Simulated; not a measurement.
# P: a trial structure relaxed

Aim: relax P from this start, dhcp type (P6_3/mmc, No. 194), and see where it ends.

Computed with an electronic-structure code (DFT PBE, scalar-relativistic, plane waves, PAW, unless a step's input says otherwise).

**1. Starting point**

Symmetry: P6_3/mmc, No. 194, hexagonal system. The conventional cell has a = 3.480 Å, b = 3.480 Å, c = 11.225 Å, α = 90.00°, β = 90.00°, γ = 120.00°. Around P (site symmetry -3m) lie 12 P at 3.45 to 3.48 Å. P (site symmetry -6m2) is surrounded by 12 P at 3.45 to 3.48 Å.

As a file:

```xyz
4
Lattice="3.4804 0.0000 0.0000 -1.7402 3.0142 0.0000 0.0000 0.0000 11.2251" Properties=species:S:1:pos:R:3 pbc="T T T"
P     0.0000    0.0000    0.0000
P     0.0000    0.0000    5.6126
P     0.0000    2.0094    8.4188
P     1.7402    1.0047    2.8063
```

This is candidate A: dhcp type (P6_3/mmc, No. 194).

**2. Quick check of gap, pressure and forces (candidate A)**

Input file input.yaml:

```yaml
crystal:
  lattice:
    - [3.4804425005, 0.0, 0.0]
    - [-1.7402212502, 3.0141516218, 0.0]
    - [0.0, 0.0, 11.2251140089]
  atoms:
    - { symbol: P, position: [0.0, 0.0, 0.0] }
    - { symbol: P, position: [0.0, 0.0, 0.5] }
    - { symbol: P, position: [0.3333333333, 0.6666666667, 0.75] }
    - { symbol: P, position: [0.6666666667, 0.3333333333, 0.25] }
basis:
  ecutwfc: 420
kpoints:
  mp_grid: { grid: [6, 6, 2] }
hamiltonian:
  xc: pbe
scf:
  occupations: { method: gaussian, width: 0.1 }
  lower_state_search: "off"
output:
  forces: true
  stress: true
  eigenvalues: true
```

The program printed, cut to the lines that bear on the results:

```text
[...]
SCF converged after 6 iterations
Free energy (F): -3014.163699 eV
[...]
E sigma→0 (E₀):  -3014.159341 eV
Entropy (-TS):   -0.008717 eV (-2.179 meV/atom)
Fermi energy:    2.712015 eV
[...]
--- Forces (eV/Å), atoms counted from 1 ---
  atom   1  P     -0.00000000     0.00000000     0.00000000
  atom   2  P      0.00000000    -0.00000000    -0.00000000
  atom   3  P     -0.00000000    -0.00000000    -0.00000000
  atom   4  P      0.00000000     0.00000000     0.00000000
[...]
--- Stress (GPa, compression-positive) ---
      -16.536125       0.000000       0.000000
        0.000000     -16.536125       0.000000
        0.000000       0.000000     -15.407564
  P = ⅓ Tr σ = -16.1599 GPa (-161.599 kbar)
--- Band table (eV; the first three rows and the last of 14) ---
  k-point 0: bands = ["-8.3088", "-7.5363", "-7.4613", "-6.2557", "-0.7939", "1.9568", "1.9941", "4.3527", "4.3527", "4.6583", "4.6583", "4.7280", "4.7280", "5.0856"]
[...]
```

Wall time 1.3 s (1 thread of an Arm CPU, shared host); peak memory 0.31 GiB.

From the probe: pressure -16.2 GPa, largest force 0.00 eV/Å, gap on this mesh none (metal). Stress or forces are large, so a loose relaxation on a coarse mesh comes first.

**3. Rough relaxation on the coarse mesh (candidate A)**

Edit input.yaml of step 2 so:

```diff
@@ -23 +23,6 @@
   eigenvalues: true
+relax:
+  adjacent_minimum: "off"
+  f_tol: 0.04
+  max_steps: 70
+  cell: { stress_tol: 0.4 }
```

The program printed:

```text
Warning: RAYON_NUM_THREADS=1 ignored (pool sized by the plan → 1); use --threads N
Engine: dft, aarch64-unknown-linux-gnu
Pseudopotentials: kind: paw
Pseudopotential: P, paw, valence charge 5, recommended cutoff 420 eV (normal), P.paw
Functional definition: PBE
  parameter kappa = 0.804
  parameter beta = 0.06672455060314922
  exchange = pbe_x(kappa = kappa, mu = beta*pi^2/3)
  correlation = pbe_c(beta = beta)
Crystal: 4 atoms, lattice volume = 117.758 Å³
Basis set: ecut = 420 eV, 2299 PW (Γ), exchange–correlation on 48×48×160 points (8 copies of the dense FFT grid, shifted against one another)
Bands: 14, of which v1, the nominal top of the filled ones, is band 10 counted from 1 (9 counted from 0)
Symmetry: 24 space group operations
Space group: P63/mmc (ITA 194), of the structure as read, at distance tolerance 4.9e-5 Å
k-points: 14 of 72
Non-local potential: P, projectors of the file, l = 0: 2, l = 1: 2, l = 2: 2
PAW form: soft (Blöchl's): semilocal exchange-correlation on the pseudo side does not see the compensation charge
PAW one-centre angular grid: P, 110 points (default); XC on 64 Gauss nodes
Initial density: superposition of atomic densities (neutral atoms: chi_scale 0, normalization atom), corrected by the library's trained network
Initial wavefunctions: pseudopotential atomic-orbital guess
Functional: x = pbe(κ = 0.804, μ = 0.2195149727645171), c = pbe(β = 0.06672455060314922)
SCF iter   1: F=—  HF=-3014.169944 eV  |F-HF|=—  |Δ(HF+E_count)|=         —  Δρ=3.50e-3  dr2=4.95e-2  ethr=1.77e-3  ⟨swp⟩=7.3  Hψ=1165  notcnv=0
preconditioner: auto → none  [metal: Δε(μ)=0.126 eV  Ē_g=5.472 eV  σ=0.100 eV  W_gap=0.46  n_scr=6 (ndim 8)  ℏωp=15.3 eV  f_vac=0.000  D(μ)=1.45/eV (n_scr^D=4)  sad-step TF]
SCF iter   2: F=—  HF=-3014.167281 eV  |F-HF|=—  |Δ(HF+E_count)|=   2.66e-3  Δρ=2.60e-3  dr2=3.27e-2  ethr=2.48e-4  ⟨swp⟩=1.9  Hψ=373  notcnv=0
SCF iter   3: F=—  HF=-3014.163435 eV  |F-HF|=—  |Δ(HF+E_count)|=   3.85e-3  Δρ=4.66e-4  dr2=5.66e-4  ethr=1.64e-4  ⟨swp⟩=1.9  Hψ=242  notcnv=0
SCF iter   4: F=—  HF=-3014.163661 eV  |F-HF|=—  |Δ(HF+E_count)|=   2.26e-4  Δρ=1.22e-4  dr2=8.43e-6  ethr=2.83e-6  ⟨swp⟩=2.5  Hψ=314  notcnv=0
SCF iter   5: F=—  HF=-3014.163699 eV  |F-HF|=—  |Δ(HF+E_count)|=   3.83e-5  Δρ=2.37e-5  dr2=1.12e-6  ethr=4.21e-8  ⟨swp⟩=2.2  Hψ=344  notcnv=0
SCF iter   6: F=-3014.163699 eV  HF=-3014.163699 eV  |F-HF|=4.15e-9  |Δ(HF+E_count)|=   3.13e-7  Δρ=3.34e-6  dr2=1.44e-8  ethr=5.00e-10  ⟨swp⟩=6.8  Hψ=1272  notcnv=0
SCF 1 converged in 6 iterations: F = -3014.163699 eV  dr2 = 1.44e-8
relax step   1: F+E_penalty+E_count = -3014.16369949 eV  Δ(F+E_penalty+E_count) = +0.000e0 eV  max|allowed force component| = 1.850e-17 eV/Å  Δτ_max = 0.0000 Å  P = -16.160 GPa  Ω = 117.758 Å³  (6 SCF iters, dr2 threshold 1.00e-7 eV, accepted)
Crystal: 4 atoms, lattice volume = 101.749 Å³
Basis set: ecut = 420 eV, 2003 PW (Γ), exchange–correlation on 48×48×160 points (8 copies of the dense FFT grid, shifted against one another)
Initial density: handed on by an earlier stage of this run
Initial wavefunctions: those handed on with the density
iter 1 solved again at ethr=6.14e-6 eV; its pass at ethr=3.10e-3 eV (dr2=1.23e-3 eV) is discarded
SCF iter   1: F=—  HF=-3015.856636 eV  |F-HF|=—  |Δ(HF+E_count)|=         —  Δρ=7.70e-4  dr2=1.22e-3  ethr=6.14e-6  ⟨swp⟩=3.1  Hψ=1835  notcnv=0
preconditioner: auto → none  [insulator: Δε(μ)=0.192 eV  Ē_g=5.942 eV  σ=0.100 eV  W_gap=0.51  n_scr=6 (ndim 8)  ℏωp=16.5 eV  f_vac=0.000  D(μ)=1.11/eV (n_scr^D=4)  ε∞_Penn≈8.7]
SCF iter   2: F=—  HF=-3015.856713 eV  |F-HF|=—  |Δ(HF+E_count)|=   7.75e-5  Δρ=3.47e-4  dr2=1.15e-4  ethr=6.10e-6  ⟨swp⟩=1.4  Hψ=224  notcnv=0
SCF iter   3: F=—  HF=-3015.856811 eV  |F-HF|=—  |Δ(HF+E_count)|=   9.82e-5  Δρ=8.41e-5  dr2=4.22e-6  ethr=5.76e-7  ⟨swp⟩=2.3  Hψ=329  notcnv=0
iter 4 did not close the SCF: its close was put off for the readings that it lacked (scf_convergence_deferred on its scf_iter line)
SCF iter   4: F=-3015.856819 eV  HF=-3015.856819 eV  |F-HF|=6.67e-8  |Δ(HF+E_count)|=   7.25e-6  Δρ=9.70e-6  dr2=1.62e-7  ethr=2.11e-8  ⟨swp⟩=2.0  Hψ=330  notcnv=0
iter 5 did not close the SCF: its close was put off for the readings that it lacked (scf_convergence_deferred on its scf_iter line)
SCF iter   5: F=-3015.856819 eV  HF=-3015.856819 eV  |F-HF|=1.36e-11  |Δ(HF+E_count)|=   1.97e-8  Δρ=7.71e-7  dr2=3.80e-10  ethr=8.10e-10  ⟨swp⟩=2.8  Hψ=352  notcnv=0
SCF iter   6: F=-3015.856819 eV  HF=-3015.856819 eV  |F-HF|=5.46e-12  |Δ(HF+E_count)|=  1.78e-10  Δρ=2.45e-7  dr2=6.73e-11  ethr=1.90e-12  ⟨swp⟩=1.7  Hψ=794  notcnv=0
SCF 2 converged in 6 iterations: F = -3015.856819 eV  dr2 = 6.73e-11
relax step   2: F+E_penalty+E_count = -3015.85681856 eV  Δ(F+E_penalty+E_count) = -1.693e0 eV  max|allowed force component| = 4.973e-17 eV/Å  Δτ_max = 0.0000 Å  P = -17.503 GPa  Ω = 101.749 Å³  energy of the carried Pulay correction = +1.184e-3 eV  (6 SCF iters, dr2 threshold 4.00e-7 eV, accepted)
Crystal: 4 atoms, lattice volume = 87.745 Å³
Basis set: ecut = 420 eV, 1679 PW (Γ), exchange–correlation on 48×48×160 points (8 copies of the dense FFT grid, shifted against one another)
iter 1 solved again at ethr=2.50e-6 eV; its pass at ethr=3.10e-3 eV (dr2=4.99e-4 eV) is discarded
SCF iter   1: F=—  HF=-3017.405031 eV  |F-HF|=—  |Δ(HF+E_count)|=         —  Δρ=7.08e-4  dr2=5.04e-4  ethr=2.50e-6  ⟨swp⟩=3.5  Hψ=1867  notcnv=0
preconditioner: auto → none  [insulator: Δε(μ)=0.322 eV  Ē_g=6.507 eV  σ=0.100 eV  W_gap=0.51  n_scr=6 (ndim 8)  ℏωp=17.7 eV  f_vac=0.000  D(μ)=1.00/eV (n_scr^D=4)  ε∞_Penn≈8.4]
SCF iter   2: F=—  HF=-3017.405122 eV  |F-HF|=—  |Δ(HF+E_count)|=   9.11e-5  Δρ=3.56e-4  dr2=8.36e-5  ethr=2.50e-6  ⟨swp⟩=1.8  Hψ=257  notcnv=0
SCF iter   3: F=—  HF=-3017.405183 eV  |F-HF|=—  |Δ(HF+E_count)|=   6.14e-5  Δρ=5.90e-5  dr2=2.94e-6  ethr=4.18e-7  ⟨swp⟩=2.4  Hψ=332  notcnv=0
iter 4 did not close the SCF: its close was put off for the readings that it lacked (scf_convergence_deferred on its scf_iter line)
SCF iter   4: F=-3017.405185 eV  HF=-3017.405185 eV  |F-HF|=3.94e-9  |Δ(HF+E_count)|=   1.88e-6  Δρ=3.63e-6  dr2=1.10e-8  ethr=1.47e-8  ⟨swp⟩=2.5  Hψ=307  notcnv=0
iter 5 did not close the SCF: its close was put off for the readings that it lacked (scf_convergence_deferred on its scf_iter line)
SCF iter   5: F=-3017.405185 eV  HF=-3017.405185 eV  |F-HF|=1.56e-10  |Δ(HF+E_count)|=   1.92e-8  Δρ=1.16e-6  dr2=1.39e-9  ethr=5.51e-11  ⟨swp⟩=2.5  Hψ=358  notcnv=0
SCF iter   6: F=-3017.405185 eV  HF=-3017.405185 eV  |F-HF|=2.77e-11  |Δ(HF+E_count)|=  5.72e-10  Δρ=1.36e-7  dr2=3.76e-11  ethr=6.94e-12  ⟨swp⟩=2.4  Hψ=866  notcnv=0
SCF 3 converged in 6 iterations: F = -3017.405185 eV  dr2 = 3.76e-11
relax step   3: F+E_penalty+E_count = -3017.40518506 eV  Δ(F+E_penalty+E_count) = -1.548e0 eV  max|allowed force component| = 7.137e-17 eV/Å  Δτ_max = 0.0000 Å  P = -17.355 GPa  Ω = 87.745 Å³  energy of the carried Pulay correction = +2.371e-3 eV  (6 SCF iters, dr2 threshold 4.00e-7 eV, accepted)
[... 13 lines left out ...]
relax step   4: F+E_penalty+E_count = -3018.76034471 eV  Δ(F+E_penalty+E_count) = -1.355e0 eV  max|allowed force component| = 9.252e-17 eV/Å  Δτ_max = 0.0000 Å  P = -14.094 GPa  Ω = 74.357 Å³  energy of the carried Pulay correction = +3.669e-3 eV  (6 SCF iters, dr2 threshold 4.00e-7 eV, accepted)
[... 12 lines left out ...]
relax step   5: F+E_penalty+E_count = -3019.51389313 eV  Δ(F+E_penalty+E_count) = -7.535e-1 eV  max|allowed force component| = 5.898e-17 eV/Å  Δτ_max = 0.0000 Å  P = -7.618 GPa  Ω = 64.340 Å³  energy of the carried Pulay correction = +4.762e-3 eV  (6 SCF iters, dr2 threshold 4.00e-7 eV, accepted)
[... 13 lines left out ...]
relax step   6: F+E_penalty+E_count = -3019.59755586 eV  Δ(F+E_penalty+E_count) = -8.366e-2 eV  max|allowed force component| = 7.401e-17 eV/Å  Δτ_max = 0.0000 Å  P = +5.180 GPa  Ω = 55.796 Å³  energy of the carried Pulay correction = +5.788e-3 eV  (6 SCF iters, dr2 threshold 4.00e-7 eV, accepted)
[... 13 lines left out ...]
relax step   7: F+E_penalty+E_count = -3019.66291196 eV  Δ(F+E_penalty+E_count) = -6.536e-2 eV  max|allowed force component| = 9.483e-17 eV/Å  Δτ_max = 0.0000 Å  P = -0.503 GPa  Ω = 58.944 Å³  energy of the carried Pulay correction = +5.399e-3 eV  (6 SCF iters, dr2 threshold 4.00e-7 eV, accepted)
[... 13 lines left out ...]
relax step   8: F+E_penalty+E_count = -3019.65271355 eV  Δ(F+E_penalty+E_count) = +1.020e-2 eV  max|allowed force component| = 7.570e-17 eV/Å  Δτ_max = 0.0000 Å  P = +0.309 GPa  Ω = 58.315 Å³  energy of the carried Pulay correction = +5.476e-3 eV  (6 SCF iters, dr2 threshold 4.00e-7 eV, rejected (line search))
[... 11 lines left out ...]
relax step   9: F+E_penalty+E_count = -3019.66920304 eV  Δ(F+E_penalty+E_count) = -6.291e-3 eV  max|allowed force component| = 1.365e-16 eV/Å  Δτ_max = 0.0000 Å  P = -0.156 GPa  Ω = 58.665 Å³  energy of the carried Pulay correction = +5.433e-3 eV  (6 SCF iters, accepted)
Basis set: ecut = 420 eV, 1165 PW (Γ), exchange–correlation on 40×40×128 points (8 copies of the dense FFT grid, shifted against one another)
Initial wavefunctions: pseudopotential atomic-orbital guess (no wavefunctions were taken with the density)
iter 1 solved again at ethr=2.95e-8 eV; its pass at ethr=3.10e-3 eV (dr2=5.91e-6 eV) is discarded
SCF iter   1: F=—  HF=-3019.667771 eV  |F-HF|=—  |Δ(HF+E_count)|=         —  Δρ=1.30e-4  dr2=7.30e-7  ethr=2.95e-8  ⟨swp⟩=3.6  Hψ=1935  notcnv=0
preconditioner: auto → none  [insulator: Δε(μ)=0.330 eV  Ē_g=8.632 eV  σ=0.100 eV  W_gap=0.50  n_scr=6 (ndim 8)  ℏωp=21.7 eV  f_vac=0.000  D(μ)=0.94/eV (n_scr^D=4)  ε∞_Penn≈7.3]
SCF iter   2: F=—  HF=-3019.667769 eV  |F-HF|=—  |Δ(HF+E_count)|=   2.28e-6  Δρ=6.57e-5  dr2=1.86e-7  ethr=3.65e-9  ⟨swp⟩=2.0  Hψ=330  notcnv=0
iter 3 did not close the SCF: its close was put off for the readings that it lacked (scf_convergence_deferred on its scf_iter line)
SCF iter   3: F=-3019.667772 eV  HF=-3019.667772 eV  |F-HF|=1.70e-10  |Δ(HF+E_count)|=   3.10e-6  Δρ=9.09e-7  dr2=1.39e-10  ethr=9.32e-10  ⟨swp⟩=2.0  Hψ=330  notcnv=0
iter 4 did not close the SCF: its close was put off for the readings that it lacked (scf_convergence_deferred on its scf_iter line)
SCF iter   4: F=-3019.667772 eV  HF=-3019.667772 eV  |F-HF|=5.00e-12  |Δ(HF+E_count)|=  1.63e-10  Δρ=1.16e-7  dr2=1.01e-11  ethr=1.00e-12  ⟨swp⟩=2.0  Hψ=318  notcnv=0
iter 5 did not close the SCF: its close was put off for the readings that it lacked (scf_convergence_deferred on its scf_iter line)
SCF iter   5: F=-3019.667772 eV  HF=-3019.667772 eV  |F-HF|=2.27e-12  |Δ(HF+E_count)|=  4.55e-13  Δρ=3.27e-8  dr2=4.68e-13  ethr=1.00e-12  ⟨swp⟩=1.0  Hψ=196  notcnv=0
iter 6 did not close the SCF: its close was put off for the readings that it lacked (scf_convergence_deferred on its scf_iter line)
SCF iter   6: F=-3019.667772 eV  HF=-3019.667772 eV  |F-HF|=4.55e-13  |Δ(HF+E_count)|=  1.36e-12  Δρ=7.29e-9  dr2=1.17e-14  ethr=1.00e-12  ⟨swp⟩=1.0  Hψ=196  notcnv=0
SCF iter   7: F=-3019.667772 eV  HF=-3019.667772 eV  |F-HF|=4.55e-13  |Δ(HF+E_count)|=  4.55e-13  Δρ=1.09e-9  dr2=3.83e-16  ethr=1.00e-12  ⟨swp⟩=1.1  Hψ=470  notcnv=0
SCF 10 converged in 7 iterations: F = -3019.667772 eV  dr2 = 3.83e-16
relax step  10: F+E_penalty+E_count = -3019.66777196 eV  Δ(F+E_penalty+E_count) = +1.431e-3 eV  max|allowed force component| = 1.336e-16 eV/Å  Δτ_max = 0.0000 Å  P = -0.172 GPa  Ω = 58.665 Å³  stress off target by 3.17e-1 GPa  SCF on the basis re-selected at this cell (its energy is not comparable with the rows above)  (7 SCF iters)
basis re-selected at this cell: Δ(F+E_penalty+E_count) = +1.431e-3 eV, ΔP = -0.016 GPa vs the last step (what re-selecting the basis moved, of the pressure what is left beyond the Pulay correction that the steps carried, after the strain that the cell walked since its last selection, with what the two solves' SCF thresholds leave and, on support functions, any second-order correction that the steps lacked; it is no measure of the basis error at this ecutwfc). The dense FFT grid was sized anew with the basis: this SCF ran on 20×20×64 points, the steps before it on 24×24×80, so part of this shift can come from that change (see relax.cell in the input reference). This SCF's stress stands 3.17e-1 GPa from its target on what of the cell is left free (relax.cell.stress_tol is 4.00e-1 GPa) and its largest allowed force component is 1.34e-16 eV/Å (relax.f_tol is 4.00e-2 eV/Å): within both
SCF converged after 7 iterations
Free energy (F): -3019.667772 eV
Harris-Foulkes:  -3019.667772 eV  (|F-HF|=4.55e-13)
Internal energy: -3019.663065 eV  (E = F + TS)
E sigma→0 (E₀):  -3019.665418 eV
Entropy (-TS):   -0.004707 eV (-1.177 meV/atom)
Fermi energy:    10.940728 eV
--- Per-component energies (eV) ---
  E_band       = 91.762740
  E_kinetic    = 276.231708
  E_local      = -72.287923  (includes V_loc(G=0)·N_el)
  E_nonlocal   = 134.467767
  E_hartree    = 12.372263
  E_xc         = -244.398025
  E_vxc        = -241.626696  (∫ρ·V_xc dr)
  E_paw        = -2276.791240  (= ΣΔE_a)
  E_vpaw       = -29.766655  (= ΣTr[D̂ρ^β])
  E_aug_tail   = 0.000014  (compensation charges beyond the density's cutoff)
  E_ewald      = -849.257628
  E_smearing   = -0.004707  (= −TS)
  E_closure    = -0.000000  (closes the sum)
  Σ components = -3019.667772   (vs F -3019.667772, Δ=0.00e0)
--- Forces (eV/Å), atoms counted from 1 ---
  atom   1  P     -0.00000000     0.00000000    -0.00000000
  atom   2  P      0.00000000     0.00000000     0.00000000
  atom   3  P      0.00000000    -0.00000000     0.00000000
  atom   4  P      0.00000000     0.00000000    -0.00000000
  max |Σ_I F_I| component: 2.78e-17 eV/Å
--- Stress (GPa, compression-positive) ---
       -0.317224       0.000000       0.000000
        0.000000      -0.317224       0.000000
        0.000000       0.000000       0.119431
  P = ⅓ Tr σ = -0.1717 GPa (-1.717 kbar)
--- Band table (eV; the first three rows and the last of 14) ---
  k-point 0: bands = ["-5.2129", "-3.6305", "-3.6066", "-0.0594", "2.9622", "9.4044", "9.4135", "16.3802", "16.3802", "16.9522", "17.0209", "17.0209", "17.1683", "17.1683"]
  k-point 1: bands = ["-4.8105", "-4.8105", "-1.7243", "-1.7243", "5.3622", "5.3622", "13.9013", "13.9013", "16.5770", "16.5770", "16.5770", "16.5770", "17.7117", "17.7117"]
  k-point 2: bands = ["-4.5046", "-2.9283", "-2.9053", "0.6203", "3.6377", "9.9724", "9.9812", "11.9009", "13.1961", "13.2302", "14.5539", "15.4074", "15.7229", "15.7371"]
  k-point 13: bands = ["2.6575", "2.6575", "2.6739", "2.6739", "5.0245", "5.0245", "6.4661", "6.4661", "7.2388", "7.2388", "7.3033", "7.3033", "12.3346", "12.3346"]
--- Relaxed structure (9 steps of the walk, 8 accepted, 1 SCFs on fresh bases) ---
  F+E_penalty+E_count = -3019.66777196 eV   max|allowed force component| = 1.336e-16 eV/Å   (the final SCF, on the basis selected at the relaxed cell)
  cell:  # Å, volume = 58.6651 Å³
    - [2.704322216199813, -2.2430344958893853e-11, 1.855316458084608e-32]
    - [-1.3521611080804814, 2.3420117392588864, -1.0855698933787884e-32]
    - [5.748527888626907e-32, -1.1761693889773725e-33, 9.262588618936169]
  atoms:
    - { symbol: P, position: [1.0072073541354018e-34, 4.6674216018238663e-35, -2.0620073357152118e-35] }
    - { symbol: P, position: [3.8141126163875238e-34, -4.617502653750067e-35, 0.5] }
    - { symbol: P, position: [0.33333333333333326, 0.6666666666666669, 0.7500000000000001] }
    - { symbol: P, position: [0.6666666666666666, 0.33333333333333337, 0.25] }
```

Wall time 14 s (1 thread of an Arm CPU, shared host); peak memory 0.34 GiB.

Step by step:

| step | energy from step 1 (eV/cell) | largest force component (eV/Å) | pressure (GPa) | volume (Å³) |
| --- | --- | --- | --- | --- |
| 1 | 0.0000 | 0.0000 | -16.16 | 117.76 |
| 2 | -1.6931 | 0.0000 | -17.50 | 101.75 |
| 3 | -3.2415 | 0.0000 | -17.36 | 87.75 |
| 4 | -4.5966 | 0.0000 | -14.09 | 74.36 |
| 5 | -5.3502 | 0.0000 | -7.62 | 64.34 |
| 6 | -5.4339 | 0.0000 | 5.18 | 55.80 |
| 7 | -5.4992 | 0.0000 | -0.50 | 58.94 |
| 8 | -5.4890 | 0.0000 | 0.31 | 58.32 |
| 9 | -5.5055 | 0.0000 | -0.16 | 58.67 |
| 10 | -5.5041 | 0.0000 | -0.17 | 58.67 |

Step 1 is the start. Step 10 repeats the geometry before it on a plane-wave basis chosen anew for that cell, so its energy need not be comparable with the rows above. The walk judges its steps with a correction for the finite basis (Pulay term) that this column leaves out, so accepted steps can climb here and lower ones be refused.

|  | before | after | change |
| --- | --- | --- | --- |
| a (Å) | 3.480 | 2.704 | -22.3 % |
| b (Å) | 3.480 | 2.704 | -22.3 % |
| c (Å) | 11.225 | 9.263 | -17.5 % |
| volume (Å³/atom) | 29.44 | 14.67 | -50.2 % |
| shortest distance (Å) | 3.452 | 2.704 | -21.6 % |
| space group (0.01 Å) | P6_3/mmc | P6_3/mmc | same |

The run keeps the 24 symmetry operations of the start, so it could not have lowered the symmetry.

[end of part 1 of 3]
